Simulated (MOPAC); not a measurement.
# MNDO (COSMO hexane) run of CH6FGe2 (SMILES [CH3][Ge]([F])[GeH3])

What is the vertical electron affinity of CH6FGe2 at MNDO (COSMO hexane)? 

The calculation is run with MOPAC 23.2.5.

4 further runs of the same task are left out: 2 that didn't finish, 2 set aside as unsound or not needed.

## Step 1: The system as given

CH6FGe2 has 10 atoms, charge 0, and is taken as a doublet. As SMILES, `[CH3][Ge]([F])[GeH3]`. The shape comes from a force field and isn't a relaxed structure.

Bond lengths: C1–Ge2 1.888 Å, Ge2–F3 1.731 Å, Ge2–Ge4 2.386 Å, C1–H5 1.081 Å, C1–H6 1.176 Å, C1–H7 1.108 Å, Ge4–H8 1.574 Å, Ge4–H9 1.605 Å, Ge4–H10 1.481 Å. Some angles: C1–Ge2–F3 108.7°, C1–Ge2–Ge4 110.0°, F3–Ge2–Ge4 108.6°, Ge2–C1–H5 113.6°, Ge2–C1–H6 110.5°, Ge2–C1–H7 111.0°, Ge2–Ge4–H8 107.3°, Ge2–Ge4–H9 108.0°, Ge2–Ge4–H10 112.6°, H5–C1–H6 107.3°.

## Step 2: Energy and gradient at MNDO (COSMO hexane)

Input file input.mop:

```
MNDO UHF GRADIENTS 1SCF EPS=1.88 MULLIK THREADS=1 AUX(PRECISION=6)
job CH6FGe2
[CH3][Ge]([F])[GeH3]
C     0.000000  0    0.000000  0    0.000000  0   0   0   0
Ge    1.887592  1    0.000000  0    0.000000  0   1   0   0
F     1.730781  1  108.723400  1    0.000000  0   2   1   0
Ge    2.385833  1  108.585440  1 -119.665600  1   2   3   1
H     1.080983  1  113.593560  1  -59.196810  1   1   2   3
H     1.175563  1  107.284060  1 -122.408430  1   1   5   2
H     1.108018  1  108.965340  1 -113.258930  1   1   5   6
H     1.573690  1  107.255540  1  178.673680  1   4   2   3
H     1.604594  1  107.631910  1  116.005750  1   4   8   2
H     1.480503  1  109.955010  1  121.310990  1   4   8   9
```

Launch:

```console
mopac input.mop
```

input.out:

```text
MOPAC v23.2.5
MNDO CALCULATION RESULTS
[...]
           Empirical Formula: C H6 Ge2 F  =    10 atoms
      MOLECULAR POINT GROUP   :   C1
[...]
     SCF FIELD WAS ACHIEVED
[...]
          FINAL HEAT OF FORMATION =        -18.13684 KCAL/MOL =     -75.88455 KJ/MOL
          VAN DER WAALS AREA      =        138.24 SQUARE ANGSTROMS
          DIELECTRIC ENERGY       =         -0.13622 EV
          COSMO AREA              =        138.24 SQUARE ANGSTROMS
          COSMO VOLUME            =        134.86 CUBIC ANGSTROMS
          GRADIENT NORM           =         83.50757          =       26.40741 PER ATOM
          IONIZATION POTENTIAL    =          8.203077 EV
          ALPHA SOMO LUMO (EV)    =         -8.203 -0.210
          BETA  SOMO LUMO (EV)    =         -9.860 -0.238
          NO. OF ALPHA ELECTRONS  =         13
          NO. OF BETA  ELECTRONS  =         12
          MOLECULAR WEIGHT        =        182.2368         POINT GROUP:  C1
[...]
                             CARTESIAN COORDINATES
   1    C        0.000000000     0.000000000     0.000000000
   2   Ge        1.887592000     0.000000000     0.000000000
   3    F        2.443172374     1.639186786     0.000000000
   4   Ge        2.703524845    -1.079448506     1.965004738
   5    H       -0.432659156     0.507287876     0.850875615
   6    H       -0.411510827     0.526756642    -0.967023602
   7    H       -0.397463047    -1.033360646    -0.043506190
   8    H        2.152942016    -2.553609680     1.950596542
   9    H        2.070245847    -0.336525149     3.238482065
  10    H        4.182412385    -1.093076301     2.032791620
           Empirical Formula: C H6 Ge2 F  =    10 atoms
[...]
              NET ATOMIC CHARGES AND DIPOLE CONTRIBUTIONS
  ATOM NO.   TYPE          CHARGE      No. of ELECS.   s-Pop       p-Pop
    1          C          -0.336299        4.3363     1.27357     3.06273
    2         Ge           0.792010        3.2080     1.04637     2.16162
    3          F          -0.526545        7.5265     1.88060     5.64595
    4         Ge           1.174605        2.8254     0.97058     1.85482
    5          H           0.008424        0.9916     0.99158
    6          H           0.000576        0.9994     0.99942
    7          H           0.000789        0.9992     0.99921
    8          H          -0.373634        1.3736     1.37363
    9          H          -0.366044        1.3660     1.36604
   10          H          -0.373883        1.3739     1.37388
 DIPOLE           X         Y         Z       TOTAL
 POINT-CHG.     1.220    -3.080    -1.727     3.736
 HYBRID        -1.199     1.063     0.851     1.814
 SUM            0.021    -2.018    -0.876     2.200
[...]
                    (S**2)  =    0.757473
[...]
 * JOB ENDED NORMALLY *
[...]
```

Wall time 0.04 s (1 thread of Arm Neoverse N1, shared host).

## Step 3: The singlet anion at the same level

Input file run.mop:

```
MNDO GRADIENTS EPS=1.88 CHARGE=-1 MULLIK 1SCF AUX(PRECISION=9) THREADS=1
MNDO gradient

C     0.000000  0    0.000000  0    0.000000  0   0   0   0
Ge    1.887592  1    0.000000  0    0.000000  0   1   0   0
F     1.730781  1  108.723400  1    0.000000  0   2   1   0
Ge    2.385833  1  108.585440  1 -119.665600  1   2   3   1
H     1.080983  1  113.593560  1  -59.196810  1   1   2   3
H     1.175563  1  107.284060  1 -122.408430  1   1   5   2
H     1.108018  1  108.965340  1 -113.258930  1   1   5   6
H     1.573690  1  107.255540  1  178.673680  1   4   2   3
H     1.604594  1  107.631910  1  116.005750  1   4   8   2
H     1.480503  1  109.955010  1  121.310990  1   4   8   9
```

Launch:

```console
mopac run.mop
```

run.out:

```text
MOPAC v23.2.5
MNDO CALCULATION RESULTS
[...]
           Empirical Formula: C H6 Ge2 F  =    10 atoms
      MOLECULAR POINT GROUP   :   C1
[...]
     SCF FIELD WAS ACHIEVED
[...]
          FINAL HEAT OF FORMATION =        -53.64747 KCAL/MOL =    -224.46102 KJ/MOL
          VAN DER WAALS AREA      =        138.24 SQUARE ANGSTROMS
          DIELECTRIC ENERGY       =         -0.96519 EV
          COSMO AREA              =        138.24 SQUARE ANGSTROMS
          COSMO VOLUME            =        134.86 CUBIC ANGSTROMS
          GRADIENT NORM           =         89.89953          =       28.42873 PER ATOM
          IONIZATION POTENTIAL    =          2.873845 EV
          HOMO LUMO ENERGIES (EV) =         -2.874  4.007
          NO. OF FILLED LEVELS    =         13
          MOLECULAR WEIGHT        =        182.2368         POINT GROUP:  C1
[...]
                             CARTESIAN COORDINATES
   1    C        0.000000000     0.000000000     0.000000000
   2   Ge        1.887592000     0.000000000     0.000000000
   3    F        2.443172374     1.639186786     0.000000000
   4   Ge        2.703524845    -1.079448506     1.965004738
   5    H       -0.432659156     0.507287876     0.850875615
   6    H       -0.411510827     0.526756642    -0.967023602
   7    H       -0.397463047    -1.033360646    -0.043506190
   8    H        2.152942016    -2.553609680     1.950596542
   9    H        2.070245847    -0.336525149     3.238482065
  10    H        4.182412385    -1.093076301     2.032791620
           Empirical Formula: C H6 Ge2 F  =    10 atoms
[...]
              NET ATOMIC CHARGES AND DIPOLE CONTRIBUTIONS
  ATOM NO.   TYPE          CHARGE      No. of ELECS.   s-Pop       p-Pop
    1          C          -0.193373        4.1934     1.26508     2.92829
    2         Ge           0.003340        3.9967     1.06262     2.93404
    3          F          -0.538091        7.5381     1.87595     5.66214
    4         Ge           1.165292        2.8347     0.98809     1.84662
    5          H          -0.050379        1.0504     1.05038
    6          H          -0.055252        1.0553     1.05525
    7          H          -0.044767        1.0448     1.04477
    8          H          -0.430096        1.4301     1.43010
    9          H          -0.431980        1.4320     1.43198
   10          H          -0.424694        1.4247     1.42469
 DIPOLE           X         Y         Z       TOTAL
 POINT-CHG.     2.070    -3.466     0.110     4.038
 HYBRID        -1.599     1.386     3.427     4.028
 SUM            0.471    -2.079     3.537     4.130
[...]
 * JOB ENDED NORMALLY *
[...]
```

It took 0.04 s on 1 thread of Arm Neoverse N1, shared host.

## Step 4: What came out

Level: MNDO (COSMO hexane).

| quantity | value |
| --- | --- |
| doublet CH6FGe2: dipole moment | 2.20 D |
| doublet CH6FGe2: HOMO energy (over α and β) | -8.20 eV |
| doublet CH6FGe2: LUMO energy (over α and β) | -0.24 eV |
| doublet CH6FGe2: heat of formation | -18.1 kcal/mol |
| doublet CH6FGe2: ⟨S²⟩ | 0.757 |
| singlet anion: HOMO energy | -2.87 eV |
| singlet anion: LUMO energy | 4.01 eV |
| singlet anion: HOMO–LUMO gap | 6.88 eV |
| singlet anion: heat of formation | -53.6 kcal/mol |
| vertical electron affinity (to the singlet anion) | 1.540 eV |

In words: At fixed nuclei the extra electron is bound by 1.54 eV (149 kJ/mol). A minimal valence basis can't be trusted even for the sign of an electron affinity. Mulliken charges (doublet CH6FGe2) run from -0.59 on F3 to +1.36 on Ge4.
